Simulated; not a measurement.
# AuS3: one candidate structure, part 2 of 3

Where does AuS3 go from the start given, Na3As type (P6_3/mmc, No. 194)?

DFT PBE, scalar-relativistic, plane waves, PAW. The steps go on from the part before.

### 3 Coarse relaxation


input.yaml

```yaml
crystal:
  lattice:
    - [4.9965435119, 0.0, 0.0]
    - [-2.4982717559, 4.3271336124, 0.0]
    - [0.0, 0.0, 8.7290848905]
  atoms:
    - { symbol: S, position: [0.0, 0.0, 0.25] }
    - { symbol: S, position: [0.0, 0.0, 0.75] }
    - { symbol: S, position: [0.3333333333, 0.6666666667, 0.5833] }
    - { symbol: S, position: [0.6666666667, 0.3333333333, 0.0833] }
    - { symbol: S, position: [0.3333333333, 0.6666666667, 0.9167] }
    - { symbol: S, position: [0.6666666667, 0.3333333333, 0.4167] }
    - { symbol: Au, position: [0.3333333333, 0.6666666667, 0.25] }
    - { symbol: Au, position: [0.6666666667, 0.3333333333, 0.75] }
basis:
  ecutwfc: 420
kpoints:
  mp_grid: { grid: [6, 6, 2] }
hamiltonian:
  xc: pbe
scf:
  occupations: { method: gaussian, width: 0.1 }
  lower_state_search: "off"
output:
  forces: true
  stress: true
  eigenvalues: true
relax:
  adjacent_minimum: "off"
  f_tol: 0.04
  max_steps: 70
  cell: { stress_tol: 0.4 }
```

On the command line:

```sh
$ dft run input.yaml --threads 1 --pin off --max-ram 2560MiB --backend cpu --events-out ev --progress --plain --runs-dir out
```

What it wrote:

```text
Warning: RAYON_NUM_THREADS=1 ignored (pool sized by the plan → 1); use --threads N
Engine: dft, x86_64-unknown-linux-gnu
Pseudopotentials: kind: paw
Pseudopotential: S, paw, valence charge 6, recommended cutoff 420 eV (normal), S.paw
Pseudopotential: Au, paw, valence charge 19, recommended cutoff 420 eV (normal), Au.paw
Functional definition: PBE
  parameter kappa = 0.804
  parameter beta = 0.06672455060314922
  exchange = pbe_x(kappa = kappa, mu = beta*pi^2/3)
  correlation = pbe_c(beta = beta)
Crystal: 8 atoms, lattice volume = 188.729 Å³
Basis set: ecut = 420 eV, 3731 PW (Γ), exchange–correlation on 72×72×120 points (8 copies of the dense FFT grid, shifted against one another)
Bands: 45, of which v1, the nominal top of the filled ones, is band 37 counted from 1 (36 counted from 0)
Symmetry: 24 space group operations
Space group: P63/mmc (ITA 194), of the structure as read, at distance tolerance 5.7e-5 Å
k-points: 14 of 72
Non-local potential: S, projectors of the file, l = 0: 2, l = 1: 2, l = 2: 2
Non-local potential: Au, projectors of the file, l = 0: 3, l = 1: 2, l = 2: 2, l = 3: 1
PAW form: soft (Blöchl's): semilocal exchange-correlation on the pseudo side does not see the compensation charge
PAW one-centre angular grid: S, 110 points (default); XC on 64 Gauss nodes
PAW one-centre angular grid: Au, 590 points (default); XC on 64 Gauss nodes
Initial density: superposition of atomic densities (neutral atoms: chi_scale 0, normalization atom), corrected by the library's trained network
Initial wavefunctions: pseudopotential atomic-orbital guess
Functional: x = pbe(κ = 0.804, μ = 0.2195149727645171), c = pbe(β = 0.06672455060314922)
SCF iter   1: F=—  HF=-31701.460898 eV  |F-HF|=—  |Δ(HF+E_count)|=         —  Δρ=2.87e-3  dr2=2.26e-2  ethr=1.77e-3  ⟨swp⟩=6.7  Hψ=2388  notcnv=0
preconditioner: auto → LDOS  [metal: Δε(μ)=0.028 eV  Ē_g=6.182 eV  σ=0.100 eV  W_gap=0.15  n_scr=36 (ndim 8)  ℏωp=20.6 eV  f_vac=0.012  D(μ)=8.80/eV (n_scr^D=86)  β→1.0]
SCF iter   2: F=—  HF=-31701.462440 eV  |F-HF|=—  |Δ(HF+E_count)|=   1.54e-3  Δρ=1.45e-3  dr2=3.42e-3  ethr=3.05e-5  ⟨swp⟩=2.1  Hψ=1067  notcnv=0
SCF iter   3: F=—  HF=-31701.461715 eV  |F-HF|=—  |Δ(HF+E_count)|=   7.25e-4  Δρ=3.90e-4  dr2=6.40e-4  ethr=4.62e-6  ⟨swp⟩=2.0  Hψ=1101  notcnv=0
SCF iter   4: F=—  HF=-31701.461633 eV  |F-HF|=—  |Δ(HF+E_count)|=   8.17e-5  Δρ=1.25e-4  dr2=3.98e-5  ethr=8.65e-7  ⟨swp⟩=1.4  Hψ=746  notcnv=0
SCF iter   5: F=—  HF=-31701.461642 eV  |F-HF|=—  |Δ(HF+E_count)|=   8.52e-6  Δρ=2.21e-5  dr2=1.82e-6  ethr=5.38e-8  ⟨swp⟩=2.0  Hψ=999  notcnv=0
SCF iter   6: F=—  HF=-31701.461641 eV  |F-HF|=—  |Δ(HF+E_count)|=   2.29e-7  Δρ=5.97e-6  dr2=1.04e-7  ethr=2.45e-9  ⟨swp⟩=2.1  Hψ=876  notcnv=0
SCF iter   7: F=-31701.461641 eV  HF=-31701.461641 eV  |F-HF|=4.76e-9  |Δ(HF+E_count)|=   3.99e-9  Δρ=1.92e-6  dr2=7.49e-9  ethr=1.35e-10  ⟨swp⟩=7.4  Hψ=2303  notcnv=0
SCF 1 converged in 7 iterations: F = -31701.461641 eV  dr2 = 7.49e-9
relax step   1: F+E_penalty+E_count = -31701.46164132 eV  Δ(F+E_penalty+E_count) = +0.000e0 eV  max|allowed force component| = 1.364e-1 eV/Å  Δτ_max = 0.0000 Å  P = -11.514 GPa  Ω = 188.729 Å³  (7 SCF iters, dr2 threshold 1.00e-7 eV, accepted)
Crystal: 8 atoms, lattice volume = 163.371 Å³
Basis set: ecut = 420 eV, 3141 PW (Γ), exchange–correlation on 72×72×120 points (8 copies of the dense FFT grid, shifted against one another)
Initial density: handed on by an earlier stage of this run
Initial wavefunctions: those handed on with the density
iter 1 solved again at ethr=3.94e-4 eV; its pass at ethr=3.10e-3 eV (dr2=2.92e-1 eV) is discarded
SCF iter   1: F=—  HF=-31703.063443 eV  |F-HF|=—  |Δ(HF+E_count)|=         —  Δρ=9.61e-3  dr2=3.03e-1  ethr=3.94e-4  ⟨swp⟩=1.0  Hψ=2959  notcnv=0
preconditioner: auto → Kerker (q_TF=auto, 2.391 Å⁻¹)  [metal: Δε(μ)=0.015 eV  Ē_g=6.779 eV  σ=0.100 eV  W_gap=0.09  n_scr=36 (ndim 8)  ℏωp=22.1 eV  f_vac=0.002  D(μ)=8.58/eV (n_scr^D=86)]
SCF iter   2: F=—  HF=-31703.025594 eV  |F-HF|=—  |Δ(HF+E_count)|=   3.78e-2  Δρ=4.64e-3  dr2=8.08e-2  ethr=3.94e-4  ⟨swp⟩=1.0  Hψ=630  notcnv=0
SCF iter   3: F=—  HF=-31703.011576 eV  |F-HF|=—  |Δ(HF+E_count)|=   1.40e-2  Δρ=8.54e-4  dr2=2.38e-3  ethr=1.09e-4  ⟨swp⟩=1.6  Hψ=773  notcnv=0
SCF iter   4: F=—  HF=-31703.011342 eV  |F-HF|=—  |Δ(HF+E_count)|=   2.34e-4  Δρ=1.84e-4  dr2=4.32e-5  ethr=3.21e-6  ⟨swp⟩=2.2  Hψ=1084  notcnv=0
SCF iter   5: F=—  HF=-31703.011554 eV  |F-HF|=—  |Δ(HF+E_count)|=   2.12e-4  Δρ=3.82e-5  dr2=4.95e-6  ethr=5.83e-8  ⟨swp⟩=2.3  Hψ=1100  notcnv=0
SCF iter   6: F=-31703.011553 eV  HF=-31703.011553 eV  |F-HF|=1.26e-7  |Δ(HF+E_count)|=   2.68e-7  Δρ=9.20e-6  dr2=2.84e-7  ethr=1.08e-9  ⟨swp⟩=6.4  Hψ=2616  notcnv=0
SCF 2 converged in 6 iterations: F = -31703.011553 eV  dr2 = 2.84e-7
relax step   2: F+E_penalty+E_count = -31703.01155337 eV  Δ(F+E_penalty+E_count) = -1.550e0 eV  max|allowed force component| = 2.673e-2 eV/Å  Δτ_max = 0.0028 Å  P = -7.088 GPa  Ω = 163.371 Å³  energy of the carried Pulay correction = +2.017e-3 eV  (6 SCF iters, dr2 threshold 8.00e-7 eV, accepted)
Crystal: 8 atoms, lattice volume = 141.570 Å³
Basis set: ecut = 420 eV, 2745 PW (Γ), exchange–correlation on 72×72×120 points (8 copies of the dense FFT grid, shifted against one another)
iter 1 solved again at ethr=4.72e-4 eV; its pass at ethr=3.10e-3 eV (dr2=3.49e-1 eV) is discarded
SCF iter   1: F=—  HF=-31703.453490 eV  |F-HF|=—  |Δ(HF+E_count)|=         —  Δρ=1.15e-2  dr2=3.58e-1  ethr=4.72e-4  ⟨swp⟩=1.0  Hψ=3057  notcnv=0
preconditioner: auto → Kerker (q_TF=auto, 2.449 Å⁻¹)  [metal: Δε(μ)=0.051 eV  Ē_g=7.532 eV  σ=0.100 eV  W_gap=0.27  n_scr=36 (ndim 8)  ℏωp=23.8 eV  f_vac=0.000  D(μ)=7.77/eV (n_scr^D=68)]
SCF iter   2: F=—  HF=-31703.404515 eV  |F-HF|=—  |Δ(HF+E_count)|=   4.90e-2  Δρ=5.69e-3  dr2=9.82e-2  ethr=4.72e-4  ⟨swp⟩=1.0  Hψ=630  notcnv=0
SCF iter   3: F=—  HF=-31703.385641 eV  |F-HF|=—  |Δ(HF+E_count)|=   1.89e-2  Δρ=1.02e-3  dr2=2.41e-3  ethr=1.33e-4  ⟨swp⟩=2.2  Hψ=942  notcnv=0
SCF iter   4: F=—  HF=-31703.385163 eV  |F-HF|=—  |Δ(HF+E_count)|=   4.77e-4  Δρ=1.66e-4  dr2=3.67e-5  ethr=3.25e-6  ⟨swp⟩=2.3  Hψ=1200  notcnv=0
SCF iter   5: F=—  HF=-31703.385246 eV  |F-HF|=—  |Δ(HF+E_count)|=   8.25e-5  Δρ=3.23e-5  dr2=1.44e-6  ethr=4.96e-8  ⟨swp⟩=2.5  Hψ=1020  notcnv=0
SCF iter   6: F=-31703.385246 eV  HF=-31703.385246 eV  |F-HF|=2.27e-8  |Δ(HF+E_count)|=   4.18e-7  Δρ=4.91e-6  dr2=2.16e-8  ethr=1.08e-9  ⟨swp⟩=6.3  Hψ=2548  notcnv=0
SCF 3 converged in 6 iterations: F = -31703.385246 eV  dr2 = 2.16e-8
relax step   3: F+E_penalty+E_count = -31703.38524638 eV  Δ(F+E_penalty+E_count) = -3.737e-1 eV  max|allowed force component| = 2.722e-1 eV/Å  Δτ_max = 0.0088 Å  P = +3.344 GPa  Ω = 141.570 Å³  energy of the carried Pulay correction = +4.000e-3 eV  (6 SCF iters, dr2 threshold 8.00e-7 eV, accepted)
[... from here on, the SCF cycles and remarks between the steps are left out ...]
relax step   4: F+E_penalty+E_count = -31703.47950136 eV  Δ(F+E_penalty+E_count) = -9.425e-2 eV  max|allowed force component| = 4.540e-1 eV/Å  Δτ_max = 0.0300 Å  P = +0.013 GPa  Ω = 146.465 Å³  energy of the carried Pulay correction = +3.532e-3 eV  (6 SCF iters, dr2 threshold 8.00e-7 eV, accepted)
relax step   5: F+E_penalty+E_count = -31704.05733115 eV  Δ(F+E_penalty+E_count) = -5.778e-1 eV  max|allowed force component| = 1.142e0 eV/Å  Δτ_max = 0.1791 Å  P = -3.416 GPa  Ω = 153.028 Å³  energy of the carried Pulay correction = +2.926e-3 eV  (6 SCF iters, dr2 threshold 8.00e-7 eV, accepted)
relax step   6: F+E_penalty+E_count = -31705.00723622 eV  Δ(F+E_penalty+E_count) = -9.499e-1 eV  max|allowed force component| = 1.281e0 eV/Å  Δτ_max = 0.1917 Å  P = -2.827 GPa  Ω = 154.344 Å³  energy of the carried Pulay correction = +2.807e-3 eV  (7 SCF iters, dr2 threshold 8.00e-7 eV, accepted)
relax step   7: F+E_penalty+E_count = -31706.11749497 eV  Δ(F+E_penalty+E_count) = -1.110e0 eV  max|allowed force component| = 1.067e0 eV/Å  Δτ_max = 0.1948 Å  P = +1.128 GPa  Ω = 152.272 Å³  energy of the carried Pulay correction = +2.995e-3 eV  (7 SCF iters, dr2 threshold 8.00e-7 eV, accepted)
relax step   8: F+E_penalty+E_count = -31706.64787682 eV  Δ(F+E_penalty+E_count) = -5.304e-1 eV  max|allowed force component| = 1.886e-1 eV/Å  Δτ_max = 0.1948 Å  P = +4.838 GPa  Ω = 155.595 Å³  energy of the carried Pulay correction = +2.695e-3 eV  (7 SCF iters, dr2 threshold 8.00e-7 eV, accepted)
relax step   9: F+E_penalty+E_count = -31706.92323025 eV  Δ(F+E_penalty+E_count) = -2.754e-1 eV  max|allowed force component| = 1.653e-1 eV/Å  Δτ_max = 0.0540 Å  P = +0.939 GPa  Ω = 164.566 Å³  energy of the carried Pulay correction = +1.915e-3 eV  (5 SCF iters, dr2 threshold 8.00e-7 eV, accepted)
relax step  10: F+E_penalty+E_count = -31706.99766876 eV  Δ(F+E_penalty+E_count) = -7.444e-2 eV  max|allowed force component| = 2.507e-1 eV/Å  Δτ_max = 0.0880 Å  P = +0.537 GPa  Ω = 170.045 Å³  energy of the carried Pulay correction = +1.458e-3 eV  (6 SCF iters, dr2 threshold 8.00e-7 eV, accepted)
relax step  11: F+E_penalty+E_count = -31707.00702807 eV  Δ(F+E_penalty+E_count) = -9.359e-3 eV  max|allowed force component| = 5.430e-2 eV/Å  Δτ_max = 0.0194 Å  P = -0.135 GPa  Ω = 169.958 Å³  energy of the carried Pulay correction = +1.466e-3 eV  (5 SCF iters, dr2 threshold 8.00e-7 eV, accepted)
relax step  12: F+E_penalty+E_count = -31707.00752131 eV  Δ(F+E_penalty+E_count) = -4.932e-4 eV  max|allowed force component| = 3.317e-3 eV/Å  Δτ_max = 0.0044 Å  P = +0.027 GPa  Ω = 169.899 Å³  energy of the carried Pulay correction = +1.470e-3 eV  (4 SCF iters, dr2 threshold 1.84e-7 eV, accepted)
relax step  13: F+E_penalty+E_count = -31707.02334013 eV  Δ(F+E_penalty+E_count) = -1.582e-2 eV  max|allowed force component| = 7.018e-3 eV/Å  Δτ_max = 0.0000 Å  P = +0.190 GPa  Ω = 169.899 Å³  stress off target by 4.98e-1 GPa  SCF on the basis re-selected at this cell (its energy is not comparable with the rows above)  (6 SCF iters)
relax step  14: F+E_penalty+E_count = -31707.02559234 eV  Δ(F+E_penalty+E_count) = -2.252e-3 eV  max|allowed force component| = 5.517e-4 eV/Å  Δτ_max = 0.0090 Å  P = +0.057 GPa  Ω = 170.697 Å³  energy of the carried Pulay correction = -1.248e-4 eV  (5 SCF iters, dr2 threshold 6.19e-7 eV, accepted)
iter 1 solved again at ethr=2.52e-7 eV; its pass at ethr=3.10e-3 eV (dr2=1.86e-4 eV) is discarded
SCF iter   1: F=—  HF=-31707.025780 eV  |F-HF|=—  |Δ(HF+E_count)|=         —  Δρ=5.52e-5  dr2=1.75e-7  ethr=2.52e-7  ⟨swp⟩=3.0  Hψ=4111  notcnv=0
preconditioner: auto → LDOS  [metal: Δε(μ)=0.050 eV  Ē_g=8.151 eV  σ=0.100 eV  W_gap=0.27  n_scr=36 (ndim 8)  ℏωp=21.6 eV  f_vac=0.021  D(μ)=7.79/eV (n_scr^D=50)  β→1.0]
SCF iter   2: F=—  HF=-31707.025706 eV  |F-HF|=—  |Δ(HF+E_count)|=   7.39e-5  Δρ=2.84e-6  dr2=1.57e-8  ethr=2.36e-10  ⟨swp⟩=2.0  Hψ=1044  notcnv=0
SCF iter   3: F=-31707.025706 eV  HF=-31707.025706 eV  |F-HF|=9.42e-10  |Δ(HF+E_count)|=   3.09e-9  Δρ=1.18e-6  dr2=2.43e-9  ethr=6.92e-12  ⟨swp⟩=7.2  Hψ=2607  notcnv=0
SCF 15 converged in 3 iterations: F = -31707.025706 eV  dr2 = 2.43e-9
relax step  15: F+E_penalty+E_count = -31707.02570646 eV  Δ(F+E_penalty+E_count) = -1.141e-4 eV  max|allowed force component| = 4.915e-4 eV/Å  Δτ_max = 0.0000 Å  P = +0.057 GPa  Ω = 170.697 Å³  stress off target by 1.46e-1 GPa  SCF on the basis re-selected at this cell (its energy is not comparable with the rows above)  (3 SCF iters)
basis re-selected at this cell: Δ(F+E_penalty+E_count) = -1.141e-4 eV, ΔP = -0.000 GPa vs the last step (what re-selecting the basis moved, of the pressure what is left beyond the Pulay correction that the steps carried, after the strain that the cell walked since its last selection, with what the two solves' SCF thresholds leave and, on support functions, any second-order correction that the steps lacked; it is no measure of the basis error at this ecutwfc). This SCF's stress stands 1.46e-1 GPa from its target on what of the cell is left free (relax.cell.stress_tol is 4.00e-1 GPa) and its largest allowed force component is 4.91e-4 eV/Å (relax.f_tol is 4.00e-2 eV/Å): within both
SCF converged after 3 iterations
Free energy (F): -31707.025706 eV
Harris-Foulkes:  -31707.025706 eV  (|F-HF|=9.42e-10)
Internal energy: -31706.986775 eV  (E = F + TS)
E sigma→0 (E₀):  -31707.006241 eV
Entropy (-TS):   -0.038932 eV (-4.866 meV/atom)
Fermi energy:    8.054375 eV
--- Per-component energies (eV) ---
  E_band       = -866.364614
  E_kinetic    = 1828.859046
  E_local      = -7033.543612  (includes V_loc(G=0)·N_el)
  E_nonlocal   = 320.486968
  E_hartree    = 2914.860324
  E_xc         = -1030.022292
  E_vxc        = -1063.676223  (∫ρ·V_xc dr)
  E_paw        = -23011.600640  (= ΣΔE_a)
  E_vpaw       = -748.213409  (= ΣTr[D̂ρ^β])
  E_aug_tail   = 0.002852  (compensation charges beyond the density's cutoff)
  E_ewald      = -5696.029421
  E_smearing   = -0.038932  (= −TS)
  E_closure    = -0.000000  (closes the sum)
  Σ components = -31707.025706   (vs F -31707.025706, Δ=0.00e0)
--- Forces (eV/Å), atoms counted from 1 ---
  atom   1  S      0.00000000     0.00000000     0.00000000
  atom   2  S     -0.00000000    -0.00000000    -0.00000000
  atom   3  S     -0.00000000    -0.00000000     0.00049147
  atom   4  S      0.00000000     0.00000000     0.00049147
  atom   5  S     -0.00000000    -0.00000000    -0.00049147
  atom   6  S      0.00000000     0.00000000    -0.00049147
  atom   7  Au    -0.00000000    -0.00000000    -0.00000000
  atom   8  Au     0.00000000     0.00000000     0.00000000
  max |Σ_I F_I| component: 1.30e-16 eV/Å
--- Stress (GPa, compression-positive) ---
        0.012268      -0.000000      -0.000000
       -0.000000       0.012268      -0.000000
       -0.000000      -0.000000       0.145501
  P = ⅓ Tr σ = 0.0567 GPa (0.567 kbar)
--- Band table (eV; the first three rows and the last of 14) ---
  k-point 0: bands = ["-98.3253", "-98.3253", "-50.0071", "-50.0071", "-49.6115", "-49.6115", "-49.6115", "-49.6115", "-7.3930", "-7.0376", "-4.9938", "-4.6137", "-3.4766", "-2.8808", "1.8065", "2.0861", "2.0861", "2.1095", "2.1095", "2.1188", "2.3193", "2.3193", "3.0257", "3.0257", "3.2186", "3.3339", "3.3339", "4.5905", "4.5905", "5.5715", "5.7298", "6.6952", "6.9715", "6.9715", "6.9755", "7.4144", "7.8539", "7.8539", "8.1852", "8.1852", "8.7091", "8.7091", "10.9771", "11.4615", "13.1645"]
  k-point 1: bands = ["-98.3253", "-98.3253", "-50.0071", "-50.0071", "-49.6115", "-49.6115", "-49.6115", "-49.6115", "-7.2341", "-7.2341", "-4.7697", "-4.7697", "-3.2183", "-3.2183", "1.9665", "1.9665", "2.0968", "2.0968", "2.0968", "2.0968", "2.5379", "2.5379", "2.5379", "2.5379", "4.0616", "4.0616", "4.0616", "4.0616", "4.0676", "4.0676", "6.6511", "6.6511", "7.0737", "7.0737", "7.3718", "7.3718", "7.3718", "7.3718", "8.5291", "8.5291", "8.5291", "8.5291", "11.2336", "11.2336", "13.6562"]
  k-point 2: bands = ["-98.3253", "-98.3253", "-50.0071", "-50.0071", "-49.6116", "-49.6116", "-49.6115", "-49.6115", "-7.2143", "-6.8619", "-4.8980", "-4.5512", "-3.7724", "-3.2663", "1.6161", "1.7131", "2.0809", "2.1026", "2.1639", "2.2016", "2.2035", "2.2580", "2.8723", "3.0313", "3.1636", "3.6860", "4.0173", "4.5046", "4.8110", "5.4164", "5.5343", "5.8194", "6.5209", "7.0411", "7.3799", "7.4911", "7.7110", "8.0712", "8.2723", "8.2982", "8.5009", "8.8103", "10.9005", "11.8986", "13.8094"]
  k-point 13: bands = ["-98.3253", "-98.3253", "-50.0071", "-50.0071", "-49.6120", "-49.6120", "-49.6118", "-49.6118", "-5.7329", "-5.7329", "-5.3657", "-5.3657", "-4.3861", "-4.3861", "1.3245", "1.3245", "1.5377", "1.5377", "2.2363", "2.2363", "3.0711", "3.0711", "3.1387", "3.1387", "3.5103", "3.5103", "3.5173", "3.5173", "4.2517", "4.2517", "5.5197", "5.5197", "7.1103", "7.1103", "7.1257", "7.1257", "7.1456", "7.1456", "8.8945", "8.8945", "10.0221", "10.0221", "12.8073", "12.8073", "13.9527"]
--- Relaxed structure (13 steps of the walk, 13 accepted, 2 SCFs on fresh bases) ---
  F+E_penalty+E_count = -31707.02570646 eV   max|allowed force component| = 4.915e-4 eV/Å   (the final SCF, on the basis selected at the relaxed cell)
  cell:  # Å, volume = 170.6965 Å³
    - [4.348793341931338, -2.512509886310212e-11, 5.946199753641998e-18]
    - [-2.17439667094391, 3.7661655099337277, -2.973099876791244e-18]
    - [1.0388157793864971e-17, 6.521659000874015e-33, 10.422129674571714]
  atoms:
    - { symbol: S, position: [-2.792598419361492e-33, 2.1234127712577557e-34, 0.24999999999999997] }
    - { symbol: S, position: [1.5407439555097887e-33, 2.689038008618932e-35, 0.75] }
    - { symbol: S, position: [0.33333333333333326, 0.6666666666666665, 0.4764859268834144] }
    - { symbol: S, position: [0.6666666666666665, 0.3333333333333332, -0.023514073116585637] }
    - { symbol: S, position: [0.33333333333333326, 0.6666666666666665, 1.023514073116585] }
    - { symbol: S, position: [0.6666666666666665, 0.3333333333333332, 0.5235140731165856] }
    - { symbol: Au, position: [0.33333333333333326, 0.6666666666666665, 0.24999999999999997] }
    - { symbol: Au, position: [0.6666666666666665, 0.3333333333333332, 0.75] }
```

Run time: 2.2 min. Hardware: 1 thread of Intel Xeon Platinum 8259CL at 2.50GHz (Skylake/Cascade Lake), shared host; peak memory 0.52 GiB.

Relaxation path:

| step | energy from step 1 (eV/cell) | largest force component (eV/Å) | pressure (GPa) | volume (Å³) |
| --- | --- | --- | --- | --- |
| 1 | 0.0000 | 0.1364 | -11.51 | 188.73 |
| 2 | -1.5499 | 0.0267 | -7.09 | 163.37 |
| 3 | -1.9236 | 0.2722 | 3.34 | 141.57 |
| 4 | -2.0179 | 0.4540 | 0.01 | 146.46 |
| 5 | -2.5957 | 1.1418 | -3.42 | 153.03 |
| 6 | -3.5456 | 1.2814 | -2.83 | 154.34 |
| 7 | -4.6559 | 1.0669 | 1.13 | 152.27 |
| 8 | -5.1862 | 0.1886 | 4.84 | 155.60 |
| 9 | -5.4616 | 0.1653 | 0.94 | 164.57 |
| 10 | -5.5360 | 0.2507 | 0.54 | 170.04 |
| 11 | -5.5454 | 0.0543 | -0.13 | 169.96 |
| 12 | -5.5459 | 0.0033 | 0.03 | 169.90 |
| 13 | -5.5617 | 0.0070 | 0.19 | 169.90 |
| 14 | -5.5640 | 0.0006 | 0.06 | 170.70 |
| 15 | -5.5641 | 0.0005 | 0.06 | 170.70 |

Step 1 is the start. Steps 13, 15 each repeat the geometry before them on a plane-wave basis chosen anew, so the energy can jump there without any move.

|  | before | after | change |
| --- | --- | --- | --- |
| a (Å) | 4.997 | 4.349 | -13.0 % |
| b (Å) | 4.997 | 4.349 | -13.0 % |
| c (Å) | 8.729 | 10.422 | +19.4 % |
| volume (Å³/atom) | 23.59 | 21.34 | -9.6 % |
| shortest distance (Å) | 2.885 | 2.360 | -18.2 % |
| space group (0.01 Å) | P6_3/mmc | P6_3/mmc | same |

The run keeps the 24 symmetry operations of the start, so it could not have lowered the symmetry.

(Continued in part 3 of 3.)
